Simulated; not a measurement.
# SnH2SeCl radical: an energy map over angle Cl1–Sn2–Se3 and dihedral Cl1–Sn2–Se3–H5

How does the energy of ClH₂SeSn, SMILES [Cl][SnH][SeH], spin multiplicity 2 change over two coordinates at once? A grid of runs gives the map.

Program: an electronic-structure code. Level of theory: UKS B3LYP-D4/def2-SVP. These are calculated values, not measurements.

## (1) Starting geometry

SMILES `[Cl][SnH][SeH]`, 5 atoms, charge 0, spin multiplicity 2.

Atoms are counted from 1 here; the program's logs count them from 0.

Bond lengths: Cl1–Sn2 2.399 Å, Sn2–Se3 2.604 Å, Sn2–H4 1.779 Å, Se3–H5 1.488 Å. Angles: Cl1–Sn2–Se3 103.1°, Cl1–Sn2–H4 104.6°, Se3–Sn2–H4 107.9°, Sn2–Se3–H5 89.7°.

Coordinates:

```
Cl   -2.4711    1.0028   -0.0602
Sn   -0.6461   -0.4712    0.4413
Se    1.4327    1.0912    0.3020
H    -0.5818   -1.5932   -0.9383
H     2.3162   -0.1033    0.2137
```

This geometry comes from a loose relaxation at PBE in a small basis, which is not shown.

## (2) Geometry optimisation

Input file input.yaml:

```yaml
crystal:
  periodic: [false, false, false]
  atoms:
    - { symbol: Cl, position_ang: [-2.471119, 1.002827, -0.060174] }
    - { symbol: Sn, position_ang: [-0.646116, -0.471223, 0.441274] }
    - { symbol: Se, position_ang: [1.432726, 1.091201, 0.302025] }
    - { symbol: H, position_ang: [-0.58182, -1.593236, -0.938254] }
    - { symbol: H, position_ang: [2.316229, -0.103269, 0.21373] }
magnetization:
  spin_polarized: true
  initial_magnetization: 1
basis:
  gaussian: { orbitals: def2-SVP }
hamiltonian:
  xc: { name: B3LYP }
  dispersion: d4
output:
  forces: true
relax:
  f_tol: 0.003
  max_steps: 120
```

Started as:

```sh
$ dft run input.yaml --threads 1 --pin off --max-ram 2560MiB --backend cpu --events-out ev --progress --plain --runs-dir out
```

Output (excerpt; [...] marks lines left out):

```text
Warning: RAYON_NUM_THREADS=1 ignored (pool sized by the plan → 1); use --threads N
[...]
Functional definition: B3LYP
[...]
979 factors; integrals over basis functions are off by at most 2.9e-4 eV
[...]
mean field -83728.81826872 eV, -3076.9773179441 hartree, gradient 5.7e-5 eV, S^2 0.755182; 0 other end points of the search recorded, 0 dependent functions left out
[...]
reference -83728.81849945 eV, -3076.9773264232 hartree; 38, 37 occupied and 48, 49 virtual orbitals, 979 factors
relax step   1: F+E_penalty+E_count = -83729.05793099 eV  Δ(F+E_penalty+E_count) = +0.000e0 eV  max|allowed force component| = 1.914e-1 eV/Å  Δτ_max = 0.0000 Å  (30 SCF iters, accepted)
[...]
relax step   6: F+E_penalty+E_count = -83729.06012363 eV  Δ(F+E_penalty+E_count) = -4.701e-5 eV  max|allowed force component| = 2.903e-3 eV/Å  Δτ_max = 0.0099 Å  (28 SCF iters, accepted)
[...]
relax step   7: F+E_penalty+E_count = -83729.06013393 eV  Δ(F+E_penalty+E_count) = -1.030e-5 eV  max|allowed force component| = 7.601e-4 eV/Å  Δτ_max = 0.0065 Å  (26 SCF iters, accepted)
979 factors; integrals over basis functions are off by at most 2.9e-4 eV
[...]
mean field -83728.82028235 eV, -3076.9773919438 hartree, gradient 2.6e-5 eV, S^2 0.755015; 1 other end points of the search recorded, 0 dependent functions left out
[...]
reference -83728.82051271 eV, -3076.9774004092 hartree; 38, 37 occupied and 48, 49 virtual orbitals, 979 factors
Total energy: -83729.06036428 eV, -3076.9862147919 hartree
Atom 0 at    -2.467553     1.000290    -0.053067 Å, force    -0.000649     0.000537    -0.000342 eV/Å
Atom 1 at    -0.645350    -0.477215     0.430960 Å, force     0.000485    -0.000760     0.000080 eV/Å
Atom 2 at     1.430673     1.082656     0.284591 Å, force     0.000048    -0.000130     0.000251 eV/Å
Atom 3 at    -0.599105    -1.589550    -0.940520 Å, force    -0.000315     0.000057     0.000178 eV/Å
Atom 4 at     2.331235    -0.089882     0.236637 Å, force     0.000431     0.000296    -0.000167 eV/Å
Dipole moment:     0.342730    -0.466421     0.140494 e Å
```

It took 44 s on 1 thread of Arm Neoverse V2, shared host; peak memory 0.28 GiB.

Energy and force along the way:

```csv
step,energy from step 1 (eV),largest force component (eV/Å)
1,0.0000,0.1914
2,-0.0014,0.0573
3,-0.0021,0.0173
4,-0.0021,0.0053
5,-0.0021,0.0047
6,-0.0022,0.0029
7,-0.0022,0.0008
```

Bond lengths before and after, largest changes first:

```csv
bond,before (Å),after (Å),change (Å)
Sn2–H4,1.779,1.766,-0.013
Se3–H5,1.488,1.479,-0.009
Cl1–Sn2,2.399,2.395,-0.004
Sn2–Se3,2.604,2.601,-0.003
```

## (3) Plan of the scan

- angle Cl1–Sn2–Se3: 9 values from 58.1 to 148.1 °
- dihedral Cl1–Sn2–Se3–H5: 9 values from −180 to 140 °, periodic

Nothing else is relaxed (all other coordinates rigid). Energies count from the relaxed molecule at the same level. Points are written as (first, second).

Below, 3 of the grid's runs; all are launched alike.

## (4) The run at (125.6°, −180°)

Input file input.yaml:

```yaml
crystal:
  periodic: [false, false, false]
  atoms:
    - { symbol: Cl, position_ang: [-2.918796, 0.19062, 0.080008] }
    - { symbol: Sn, position_ang: [-0.64535, -0.477215, 0.43096] }
    - { symbol: Se, position_ang: [1.430673, 1.082656, 0.284591] }
    - { symbol: H, position_ang: [-0.599105, -1.58955, -0.94052] }
    - { symbol: H, position_ang: [2.326559, -0.048654, 0.609682] }
magnetization:
  spin_polarized: true
  initial_magnetization: 1
basis:
  gaussian: { orbitals: def2-SVP }
hamiltonian:
  xc: { name: B3LYP }
  dispersion: d4
output:
  forces: true
```

Started as:

```sh
$ dft run input.yaml --threads 1 --pin off --max-ram 2560MiB --backend cpu --events-out ev --progress --plain --runs-dir out
```

Output (excerpt; [...] marks lines left out):

```text
Warning: RAYON_NUM_THREADS=1 ignored (pool sized by the plan → 1); use --threads N
[...]
Functional definition: B3LYP
[...]
911 factors; integrals over basis functions are off by at most 8.7e-4 eV
[...]
mean field -83728.61843494 eV, -3076.9699741882 hartree, gradient 6.9e-5 eV, S^2 0.754739; 0 other end points of the search recorded, 0 dependent functions left out
[...]
reference -83728.61866296 eV, -3076.9699825677 hartree; 38, 37 occupied and 48, 49 virtual orbitals, 911 factors
Total energy: -83728.84432535 eV, -3076.9782755076 hartree
Atom 0 at    -2.918796     0.190620     0.080008 Å, force     0.015107     0.430937    -0.002031 eV/Å
Atom 1 at    -0.645350    -0.477215     0.430960 Å, force    -0.123470    -0.868117     0.056284 eV/Å
Atom 2 at     1.430673     1.082656     0.284591 Å, force     0.065031     0.528904    -0.092633 eV/Å
Atom 3 at    -0.599105    -1.589550    -0.940520 Å, force     0.187434     0.001513     0.076566 eV/Å
Atom 4 at     2.326559    -0.048654     0.609682 Å, force    -0.144102    -0.093237    -0.038186 eV/Å
Dipole moment:     0.434510    -0.250068     0.145091 e Å
```

Run time: 5.6 s. Hardware: 1 thread of Arm Neoverse V2, shared host; peak memory 0.27 GiB.

On the map this point reads 21 kJ/mol.

## (5) Point (91.8°, 20°)

Input file input.yaml:

```yaml
crystal:
  periodic: [false, false, false]
  atoms:
    - { symbol: Cl, position_ang: [-2.131876, 1.326607, -0.092677] }
    - { symbol: Sn, position_ang: [-0.64535, -0.477215, 0.43096] }
    - { symbol: Se, position_ang: [1.430673, 1.082656, 0.284591] }
    - { symbol: H, position_ang: [-0.599105, -1.58955, -0.94052] }
    - { symbol: H, position_ang: [0.572242, 2.273025, 0.469728] }
magnetization:
  spin_polarized: true
  initial_magnetization: 1
basis:
  gaussian: { orbitals: def2-SVP }
hamiltonian:
  xc: { name: B3LYP }
  dispersion: d4
output:
  forces: true
```

Started as:

```sh
$ dft run input.yaml --threads 1 --pin off --max-ram 2560MiB --backend cpu --events-out ev --progress --plain --runs-dir out
```

Output (excerpt; [...] marks lines left out):

```text
Warning: RAYON_NUM_THREADS=1 ignored (pool sized by the plan → 1); use --threads N
[...]
Functional definition: B3LYP
[...]
913 factors; integrals over basis functions are off by at most 9.3e-4 eV
[...]
mean field -83728.73274361 eV, -3076.9741749544 hartree, gradient 4.3e-5 eV, S^2 0.755479; 0 other end points of the search recorded, 0 dependent functions left out
[...]
reference -83728.73296697 eV, -3076.9741831627 hartree; 38, 37 occupied and 48, 49 virtual orbitals, 913 factors
Total energy: -83728.98773579 eV, -3076.9835457440 hartree
Atom 0 at    -2.131876     1.326607    -0.092677 Å, force    -0.463874    -0.046583    -0.073059 eV/Å
Atom 1 at    -0.645350    -0.477215     0.430960 Å, force     0.179784     0.262274     0.052318 eV/Å
Atom 2 at     1.430673     1.082656     0.284591 Å, force     0.335349    -0.101332     0.072479 eV/Å
Atom 3 at    -0.599105    -1.589550    -0.940520 Å, force    -0.037815     0.024068    -0.041908 eV/Å
Atom 4 at     0.572242     2.273025     0.469728 Å, force    -0.013444    -0.138427    -0.009830 eV/Å
Dipole moment:     0.119305    -0.376285     0.159809 e Å
```

It took 5.7 s on 1 thread of Arm Neoverse V2, shared host; peak memory 0.27 GiB.

That is 7 kJ/mol from the zero.

## (6) Point (103.1°, 20°)

input.yaml, as its differences from that of step 5:

```diff
@@ -3,3 +3,3 @@
   atoms:
-    - { symbol: Cl, position_ang: [-2.131876, 1.326607, -0.092677] }
+    - { symbol: Cl, position_ang: [-2.468736, 0.998893, -0.052875] }
     - { symbol: Sn, position_ang: [-0.64535, -0.477215, 0.43096] }
```

Started as:

```sh
$ dft run input.yaml --threads 1 --pin off --max-ram 2560MiB --backend cpu --events-out ev --progress --plain --runs-dir out
```

Output (excerpt; [...] marks lines left out):

```text
Warning: RAYON_NUM_THREADS=1 ignored (pool sized by the plan → 1); use --threads N
[...]
Functional definition: B3LYP
[...]
912 factors; integrals over basis functions are off by at most 9.3e-4 eV
[...]
mean field -83728.83213578 eV, -3076.9778275492 hartree, gradient 5.3e-5 eV, S^2 0.755035; 0 other end points of the search recorded, 0 dependent functions left out
[...]
reference -83728.83236298 eV, -3076.9778358987 hartree; 38, 37 occupied and 48, 49 virtual orbitals, 912 factors
Total energy: -83729.07573758 eV, -3076.9867797500 hartree
Atom 0 at    -2.468736     0.998893    -0.052875 Å, force    -0.077764     0.033015    -0.015429 eV/Å
Atom 1 at    -0.645350    -0.477215     0.430960 Å, force     0.002497    -0.013873     0.005040 eV/Å
Atom 2 at     1.430673     1.082656     0.284591 Å, force     0.040734     0.037212    -0.027595 eV/Å
Atom 3 at    -0.599105    -1.589550    -0.940520 Å, force     0.028893     0.013926     0.021200 eV/Å
Atom 4 at     0.572242     2.273025     0.469728 Å, force     0.005641    -0.070280     0.016784 eV/Å
Dipole moment:     0.207015    -0.276912     0.158681 e Å
```

It took 6 s on 1 thread of Arm Neoverse V2, shared host; peak memory 0.27 GiB.

On the map this point reads −1.5 kJ/mol.

## (7) Energy over the grid

81 points were computed. Energies in kJ/mol, from the relaxed molecule at the same level:

```tsv
dihedral Cl1–Sn2–Se3–H5 (°) ↓, angle Cl1–Sn2–Se3 (°) →	58.1	69.3	80.6	91.8	103.1	114.3	125.6	136.8	148.1
140	181	90	39	15	7	10	23	43	69
100	173	111	56	22	8	7	16	33	56
60	196	116	46	13	1	1	11	29	52
20	331	137	40	7	−1	3	16	37	63
−20	307	124	43	13	5	9	23	45	72
−60	188	104	54	25	13	13	23	42	66
−100	178	123	59	23	10	9	18	35	58
−140	199	103	38	11	2	5	17	36	61
−180	204	79	26	6	1	6	21	43	70
```

The dipole moment (D) at each point:

```csv
"dihedral Cl1–Sn2–Se3–H5 (°) ↓, angle Cl1–Sn2–Se3 (°) →",58.1,69.3,80.6,91.8,103.1,114.3,125.6,136.8,148.1
140,1.23,2.66,3.13,3.06,2.86,2.64,2.45,2.29,2.17
100,1.21,1.87,2.97,2.76,2.54,2.37,2.26,2.21,2.22
60,1.03,1.66,2.50,2.31,2.12,2.02,1.99,2.04,2.14
20,0.60,2.41,2.29,2.05,1.83,1.70,1.69,1.78,1.91
−20,0.51,1.75,2.25,2.09,1.82,1.61,1.53,1.57,1.69
−60,0.93,1.56,2.49,2.41,2.10,1.84,1.69,1.68,1.75
−100,1.27,1.66,2.82,2.60,2.38,2.21,2.09,2.04,2.05
−140,1.23,2.95,3.06,2.91,2.73,2.56,2.41,2.30,2.22
−180,2.57,3.20,3.22,3.09,2.90,2.70,2.51,2.33,2.18
```

## (8) What came out

| quantity | value |
| --- | --- |
| lowest point | (103.1°, 20°), −1.5 kJ/mol |
| highest computed point | (58.1°, 20°), 332 kJ/mol above the lowest |
| dipole moment (D) | 0.51 at (58.1°, −20°) to 3.22 at (80.6°, −180°); 1.83 at the lowest point |
| time for the whole task | 13 min on 1 thread, shared host |

**Reading.** The lowest computed point is at (103.1°, 20°), −1.5 kJ/mol from the relaxed molecule at the same level. The highest computed point, (58.1°, 20°), lies 332 kJ/mol above the lowest. Between some neighbouring points the energy changes steeply; a change of electronic state there was not ruled out.
